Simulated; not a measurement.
Runs of the program on EuMo. The structure is cubic, space group Pm-3m (No. 221). Conventional cell: a = 3.531 Å, b = 3.531 Å, c = 3.531 Å, α = 90.00°, β = 90.00°, γ = 90.00°. Around Eu (site symmetry m-3m) lie 8 Mo at 3.06 Å. Mo (site symmetry m-3m) has 8 Eu at 3.06 Å as nearest neighbours. The cell was built by a generator and needn't be a form met in nature.

| level | gap on the mesh (eV) | pressure (GPa) | moment (μB) | relaxed volume (Å³/atom) |
| --- | --- | --- | --- | --- |
| RPBE | none | 0.0 | 3.93 | 24.91 |
| LDA | none | 0.0 | 6.12 | 19.46 |
| PBEsol | none | 0.0 | 5.90 | 20.25 |
| BLYP | none | 0.0 | 4.40 | 24.60 |
| PBE | none | 0.0 | (b) | (a) |

Alike in all rows: task relaxation of cell and atoms; potentials or basis built-in PAW; spin collinear, ferromagnetic start; cell relaxed; k mesh 6 × 6 × 6; cutoff (eV) 420; smearing fermi-dirac 0.05 eV.

Question: Fill in the values left out.

Answer: (a) 21.87; (b) 5.51.

Caveats: the plane-wave basis is chosen anew once the cell has moved, so the energies of steps on either side of that aren't comparable; spin-orbit coupling is left out, which moves the levels of the heavy elements; without U or exact exchange the f levels are misplaced, which can close gaps and shift moments and volumes; the PAW data sets come from PBE, with cores solved anew for the run's functional, which leaves a small shift of forces and pressure (some runs); the potentials were made for another functional, which shifts forces and pressure (some runs).

A k mesh can miss the band edges, and the runs leave out spin-orbit coupling on Eu, Mo.

A gap of «none» marks a metal or a gap under the smearing width.

Not every run made on this cell is shown here.

Wall times with 2 atoms in the input: LDA cell relaxation, 10 s; PBE cell relaxation, 11 s; PBEsol cell relaxation, 13 s; BLYP cell relaxation, 14 s; RPBE cell relaxation, 18 s. They ran on 2 threads of Arm Neoverse V1 or Arm Neoverse V2. Launch command: `dft run input.yaml --threads 2 --pin off --max-ram 5632MiB --backend cpu --events-out ev --progress --plain --runs-dir out`. This isn't a like-for-like benchmark. The hosts were shared, and the program was a development build.
